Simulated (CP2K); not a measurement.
# AlBH2SO (SMILES S[B]1[O][AlH]1), run twice

Wanted: energy and gradient of AlBH2SO, GFN1-xTB.

The calculation is run with CP2K 2026.2.

2 further runs of the same task are left out: 2 set aside as unsound or not needed.

**1. The molecule**

AlBH2SO: 6 atoms, total charge 0, spin state singlet. SMILES: `S[B]1[O][AlH]1`. The shape comes from GFN2-xTB, which is rough for such elements, and wasn't checked as a minimum. This is one conformer, not always the lowest.

Bond lengths: S1–B2 1.779 Å, B2–O3 1.290 Å, B2–Al4 2.001 Å, O3–Al4 1.863 Å, S1–H5 1.334 Å, Al4–H6 1.539 Å. Angles: S1–B2–O3 138.1°, S1–B2–Al4 157.1°, O3–B2–Al4 64.8°, B2–O3–Al4 76.4°, B2–Al4–O3 38.8°, B2–S1–H5 97.1°, B2–Al4–H6 133.4°, O3–Al4–H6 94.5°.

**2. The input as first written**

job.inp reads:

```
&GLOBAL
  PROJECT job
  RUN_TYPE ENERGY_FORCE
  PRINT_LEVEL MEDIUM
&END GLOBAL

&FORCE_EVAL
  METHOD Quickstep
  &DFT
    &QS
      METHOD XTB
      EPS_DEFAULT 1.0E-10
      &XTB
        GFN_TYPE 1
        CHECK_ATOMIC_CHARGES F
      &END XTB
    &END QS
    &POISSON
      PERIODIC NONE
      POISSON_SOLVER ANALYTIC
    &END POISSON
    &SCF
      SCF_GUESS ATOMIC
      EPS_SCF 1.0E-07
      MAX_SCF 5
      ADDED_MOS 2
      &DIAGONALIZATION
        ALGORITHM STANDARD
      &END DIAGONALIZATION
      &MIXING
        METHOD DIRECT_P_MIXING
        ALPHA 0.4
      &END MIXING
      &SMEAR ON
        METHOD FERMI_DIRAC
        ELECTRONIC_TEMPERATURE [K] 300
      &END SMEAR
    &END SCF
    &PRINT
      &MOMENTS
        PERIODIC F
        REFERENCE COM
        MAX_MOMENT 1
      &END MOMENTS
      &MO ON
        ENERGIES T
        OCCUPATION_NUMBERS T
        NDIGITS 6
        &EACH
          QS_SCF 0
        &END EACH
        ADD_LAST NUMERIC
      &END MO
      &HIRSHFELD OFF
      &END HIRSHFELD
    &END PRINT
  &END DFT
  &SUBSYS
    &CELL
      ABC 19 17.5 20.6
      PERIODIC NONE
    &END CELL
    &COORD
      S      9.023940     8.665190     7.982660
      B      9.756800     8.586950     9.602310
      O     10.766000     8.021610    10.174340
      Al     9.960040     8.979680    11.553720
      H      8.014510     9.478390     8.297930
      H     10.985490     8.548340    12.617340
    &END COORD
  &END SUBSYS
  &PRINT
    &FORCES ON
    &END FORCES
  &END PRINT
&END FORCE_EVAL
```

Command:

```sh
$ OMP_NUM_THREADS=1 cp2k.psmp -i job.inp -o job.out
```

Log:

```text
CP2K| version string:                                       CP2K version 2026.2
 CP2K| Input file name                                                   job.inp

[... 52 lines left out ...]
 xTB| tblite SCC mixer weight factor:                                  1.000E-02
[... 172 lines left out ...]
  Repulsive potential energy:                                   0.08023670500291
[... 2 lines left out ...]
  Dispersion energy:                                           -0.00167904213312
[... 4 lines left out ...]
  Total energy:                                               -12.15459234065020
[... 6 lines left out ...]
 *  \___/     SCF run NOT converged. To continue the calculation regardless,   *
 *    |             please set the keyword IGNORE_CONVERGENCE_FAILURE.         *
[... 5 lines left out ...]
 ===== Routine Calling Stack =====

            4 scf_env_do_scf
            3 qs_energies
            2 qs_forces
            1 CP2K

Program received signal SIGABRT: Process abort signal.

Backtrace for this error:
#0  0x5aa5bd44f957 in ???
#1  0x5aa5ddd04cac in __pthread_kill_implementation
#2  0x5aa5ddcabfb7 in raise
#3  0x5aa5ddc95d37 in abort
#4  0x5aa5bdb22d83 in ???
#5  0x5aa5bdb24297 in ???
#6  0x5aa5be9f99ab in ???
#7  0x5aa5bea03c7b in ???
#8  0x5aa5be87555b in ???
#9  0x5aa5bd704d13 in ???
#10  0x5aa5bd4fa0cf in ???
#11  0x5aa5bddd745f in ???
#12  0x5aa5bddd9d0b in ???
#13  0x5aa5bd4f0db3 in ???
#14  0x5aa5bd4eef13 in ???
#15  0x5aa5ddc96573 in __libc_start_call_main
#16  0x5aa5ddc96657 in __libc_start_main_impl
#17  0x5aa5bd4ef06f in ???
#18  0xffffffffffffffff in ???
```

It took 0.46 s on 1 thread of Arm Neoverse N1, shared host; peak memory 0.15 GiB.

**3. Reading the log**

The iterations ended before the threshold was met.

The log says `\___/     SCF run NOT converged. To continue the calculation regardless,`. The fault: few scf steps. Among its listed settings the sound run differs in this, and the input shows the rest: iteration cap 100 in place of 5.

**4. Second attempt**

gas.inp reads:

```
&FORCE_EVAL
 METHOD QUICKSTEP
 &DFT
  CHARGE 0
  MULTIPLICITY 1
  &QS
   METHOD XTB
   EPS_DEFAULT 1.0E-10
   &XTB
    GFN_TYPE 1
    CHECK_ATOMIC_CHARGES F
   &END XTB
  &END QS
  &POISSON
   PERIODIC NONE
   POISSON_SOLVER ANALYTIC
  &END POISSON
  &SCF
   SCF_GUESS ATOMIC
   EPS_SCF 1.0E-07
   MAX_SCF 100
   ADDED_MOS 2
   &DIAGONALIZATION
    ALGORITHM STANDARD
   &END DIAGONALIZATION
   &MIXING
    METHOD DIRECT_P_MIXING
    ALPHA 0.4
   &END MIXING
   &SMEAR ON
    METHOD FERMI_DIRAC
    ELECTRONIC_TEMPERATURE [K] 300
   &END SMEAR
  &END SCF
  &PRINT
   &MOMENTS
    PERIODIC F
    REFERENCE COM
    MAX_MOMENT 1
   &END MOMENTS
   &MO ON
    ENERGIES T
    OCCUPATION_NUMBERS T
    NDIGITS 6
    &EACH
     QS_SCF 0
    &END EACH
    ADD_LAST NUMERIC
   &END MO
   &HIRSHFELD OFF
   &END HIRSHFELD
  &END PRINT
 &END DFT
 &SUBSYS
  &CELL
   ABC [angstrom] 19 17.5 20.6
   PERIODIC NONE
  &END CELL
  &COORD
   S      9.023940     8.665190     7.982660
   B      9.756800     8.586950     9.602310
   O     10.766000     8.021610    10.174340
   Al     9.960040     8.979680    11.553720
   H      8.014510     9.478390     8.297930
   H     10.985490     8.548340    12.617340
  &END COORD
 &END SUBSYS
 &PRINT
  &FORCES ON
  &END FORCES
 &END PRINT
&END FORCE_EVAL
&GLOBAL
 PROJECT_NAME gas
 RUN_TYPE ENERGY_FORCE
 PRINT_LEVEL MEDIUM
&END GLOBAL
```

Command:

```sh
$ OMP_NUM_THREADS=1 cp2k.psmp gas.inp > gas.out
```

Log:

```text
CP2K| version string:                                       CP2K version 2026.2
[...]
 GLOBAL| Method name                                                        CP2K
[...]
 GLOBAL| Run type                                                   ENERGY_FORCE
[...]
                             - Atoms:                                          6
[...]
                             - Spherical basis functions:                     30
[...]
 Number of electrons:                                                         20
[...]
     1 P_Mix/Diag. 0.40E+00    0.0     1.29301636       -12.0301080054 -1.20E+01
[...]
    19 DIIS/Diag.  0.76E-07    0.0     0.00000007       -12.2323890944 -2.13E-14
  *** SCF run converged in    19 steps ***
[...]
  Fermi energy:                                                -0.28232192791826
[...]
 TB_DIPOLE| Moment [Debye]         -3.49502934       2.33853051      -0.58494459
 TB_DIPOLE| Derivative [a.u.]       0.00000000       0.00000000       0.00000000
[...]
 ENERGY| Total FORCE_EVAL ( QS ) energy [hartree]            -12.232389094430310
 FORCES| Atomic forces [hartree/bohr]
 FORCES|   Atom     x               y               z               |f|
 FORCES|      1 -2.15672644E-03  3.70528651E-03  7.82779407E-03   8.92496370E-03
 FORCES|      2 -5.45031630E-03  2.07788085E-03 -6.48537903E-03   8.72259581E-03
 FORCES|      3  2.27026068E-02 -2.25749741E-02 -2.30578639E-02   3.94550744E-02
 FORCES|      4 -3.45615297E-02  2.70211169E-02  8.49948975E-03   4.46864791E-02
 FORCES|      5  3.12043056E-03 -2.74279570E-03 -1.78021068E-03   4.51986340E-03
 FORCES|      6  1.63455351E-02 -7.48651445E-03  1.49961698E-02   2.34117390E-02
 FORCES| Sum     1.49186219E-16  9.62771529E-17 -5.89805982E-17
 FORCES| Total atomic force                                       1.87094973E-16
[...]
```

Run time: 0.54 s. Hardware: 1 thread of Arm Neoverse N1, shared host; peak memory 0.15 GiB.

**5. Results**

Level: GFN1-xTB.

| quantity | value |
| --- | --- |
| total energy | -12.23239 Eh |
| dipole moment (from atomic charges alone) | 4.25 D |
| HOMO energy | -10.10 eV |
| LUMO energy | -6.79 eV |
| HOMO–LUMO gap | 3.31 eV |
| dispersion energy | -4.41 kJ/mol |
| largest force on an atom | 2.298 eV/Å |

**Reading.** The dipole comes from point charges on the atoms alone, without atomic dipoles, so it is partial. The largest force is 2.30 eV/Å: the shape isn't a stationary point for this species at this level.
